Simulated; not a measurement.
# Ta3F2: one candidate structure, part 3 of 3

Where does Ta3F2 go from the start given, anti-corundum type (R-3c, No. 167)?

DFT PBE, scalar-relativistic, plane waves, PAW. The steps go on from the part before.

### 4 Full relaxation

Input file input.yaml:

```yaml
crystal:
  lattice:
    - [2.9637317824, 1.7111113424, 5.0436539357]
    - [-2.9637317824, 1.7111113424, 5.0436539357]
    - [0.0, -3.4222226848, 5.0436539357]
  atoms:
    - { symbol: Ta, position: [0.5230874187, 0.9769125813, 0.25] }
    - { symbol: Ta, position: [0.25, 0.5230874187, 0.9769125813] }
    - { symbol: Ta, position: [0.9769125813, 0.25, 0.5230874187] }
    - { symbol: Ta, position: [0.4769125813, 0.0230874187, 0.75] }
    - { symbol: Ta, position: [0.75, 0.4769125813, 0.0230874187] }
    - { symbol: Ta, position: [0.0230874187, 0.75, 0.4769125813] }
    - { symbol: F, position: [0.4231704297, 0.4231704297, 0.4231704297] }
    - { symbol: F, position: [0.0768295703, 0.0768295703, 0.0768295703] }
    - { symbol: F, position: [0.5768295703, 0.5768295703, 0.5768295703] }
    - { symbol: F, position: [0.9231704297, 0.9231704297, 0.9231704297] }
basis:
  ecutwfc: 420
kpoints:
  mp_grid: { grid: [12, 12, 12] }
hamiltonian:
  xc: pbe
scf:
  occupations: { method: gaussian, width: 0.1 }
output:
  forces: true
  stress: true
  eigenvalues: true
relax:
  adjacent_minimum: "off"
  f_tol: 0.01
  max_steps: 80
  cell: { stress_tol: 0.05 }
```

The run is started by

```sh
$ dft run input.yaml --threads 1 --pin off --max-ram 2560MiB --backend cpu --events-out ev --progress --plain --runs-dir out
```

Output, cut to the lines that bear on the results:

```text
Warning: RAYON_NUM_THREADS=1 ignored (pool sized by the plan → 1); use --threads N
[...]
Pseudopotentials: kind: paw
Pseudopotential: Ta, paw, valence charge 13, recommended cutoff 420 eV (normal), Ta.paw
Pseudopotential: F, paw, valence charge 7, recommended cutoff 420 eV (normal), F.paw
Functional definition: PBE
[...]
Crystal: 10 atoms, lattice volume = 153.467 Å³
[...]
    - { symbol: Ta, position: [0.7500000000000001, 0.4769125813000001, 0.023087418699999862] }
    - { symbol: Ta, position: [0.023087418699999918, 0.75, 0.4769125813000001] }
    - { symbol: F, position: [0.42317042970000013, 0.42317042970000013, 0.42317042970000013] }
    - { symbol: F, position: [0.07682957030000001, 0.07682957030000001, 0.07682957030000001] }
    - { symbol: F, position: [0.5768295703000001, 0.5768295703000001, 0.5768295703000001] }
    - { symbol: F, position: [0.9231704297000001, 0.9231704297000001, 0.9231704297000001] }
```

Wall time 4.2 min (1 thread of Arm Neoverse V1, shared host); peak memory 1.3 GiB.

Relaxation path:

```csv
step,E - E(step 1) (eV/cell),largest force component (eV/Å),pressure (GPa),volume (Å³)
1,0.0000,0.0031,0.02,153.47
2,0.0000,0.0029,0.02,153.47
```

Step 1 is the start. Step 2 repeats the geometry before it on a plane-wave basis chosen anew for that cell, so its energy need not be comparable with the rows above.

Lengths and angles in the start's conventional setting:

|  | before | after | change |
| --- | --- | --- | --- |
| a (Å) | 5.927 | 5.927 | 0.0 % |
| b (Å) | 5.927 | 5.927 | 0.0 % |
| c (Å) | 15.131 | 15.131 | 0.0 % |
| volume (Å³/atom) | 15.35 | 15.35 | 0.0 % |
| shortest distance (Å) | 2.179 | 2.179 | 0.0 % |
| space group (0.01 Å) | R-3c | R-3c | same |

The run keeps the 12 symmetry operations of the start, so it could not have lowered the symmetry.

### 5 Variant: mp_grid.grid [4, 4, 4], xc lda, scf.algorithm density_mixing, ecutwfc left out

input.yaml, as its differences from that of step 4:

```diff
@@ -16,18 +16,12 @@
     - { symbol: F, position: [0.9231704297, 0.9231704297, 0.9231704297] }
-basis:
-  ecutwfc: 420
 kpoints:
-  mp_grid: { grid: [12, 12, 12] }
+  mp_grid: { grid: [4, 4, 4] }
 hamiltonian:
-  xc: pbe
+  xc: lda
 scf:
   occupations: { method: gaussian, width: 0.1 }
+  algorithm: density_mixing
 output:
   forces: true
+  eigenvalues: true
   stress: true
-  eigenvalues: true
-relax:
-  adjacent_minimum: "off"
-  f_tol: 0.01
-  max_steps: 80
-  cell: { stress_tol: 0.05 }
```

The run is started by

```sh
$ dft run input.yaml --threads 1 --pin off --max-ram 2560MiB --backend cpu --events-out ev --progress --plain --runs-dir out
```

Output, cut to the lines that bear on the results:

```text
Warning: RAYON_NUM_THREADS=1 ignored (pool sized by the plan → 1); use --threads N
[...]
[... 3 set-up lines as earlier in the session ...]
Functional definition: SPW92
[...]
Crystal: 10 atoms, lattice volume = 153.467 Å³
Basis set: ecut = 420 eV, 3005 PW (Γ)
[...]
  atom   5  Ta     0.03460044    -0.05992972    -0.00000000
  atom   6  Ta     0.03460044     0.05992972     0.00000000
  atom   7  F      0.00000000    -0.00000000     0.00266086
  atom   8  F      0.00000000     0.00000000    -0.00266086
[...]
--- Stress (GPa, compression-positive) ---
      -12.150217      -0.000000      -0.000000
       -0.000000     -12.150217      -0.000000
       -0.000000      -0.000000      -8.530290
  P = ⅓ Tr σ = -10.9436 GPa (-109.436 kbar)
--- Band table (eV; the first three rows and the last of 13) ---
[...]
```

It took 7.1 s on 1 thread of Arm Neoverse V1, shared host; peak memory 0.41 GiB.

| run | ending | energy change | pressure (GPa) | gap (eV) | force (eV/Å) | cycles | time |
| --- | --- | --- | --- | --- | --- | --- | --- |
| step 4 | converged | - | 0.0 | 0.00 | 0.00 | - | 4.2 min |
| variant | converged | not comparable | -10.9 | 0.00 | 0.07 | 7 | 7.1 s |

After a change of functional the difference of the totals has no physical meaning; the pressure goes from 0.0 to -10.9 GPa and the largest force goes from 0.00 to 0.07 eV/Å. The k-point mesh changed too.

### 6 Results

This closing draws on all 3 parts. Changes of volume or cell count from the first structure of part 1.

Formation energies count from the elements, computed with the same settings in runs not shown here.

```
                          quantity                                                                        value
               cell (conventional)  a = 5.927 Å, b = 5.927 Å, c = 15.131 Å, α = 90.00°, β = 90.00°, γ = 120.00°
                       space group                                                               R-3c (No. 167)
                            volume                                                                15.35 Å³/atom
                   gap on the mesh                                                                 none (metal)
formation energy from the elements                                                               -0.518 eV/atom
```

In words: The space group stayed R-3c, and from the first guess the volume went from 14.51 to 15.35 Å³/atom. With -0.52 eV/atom it lies under the elements, which doesn't yet make it stable against other compounds of them. Spin-orbit coupling is left out for Ta.
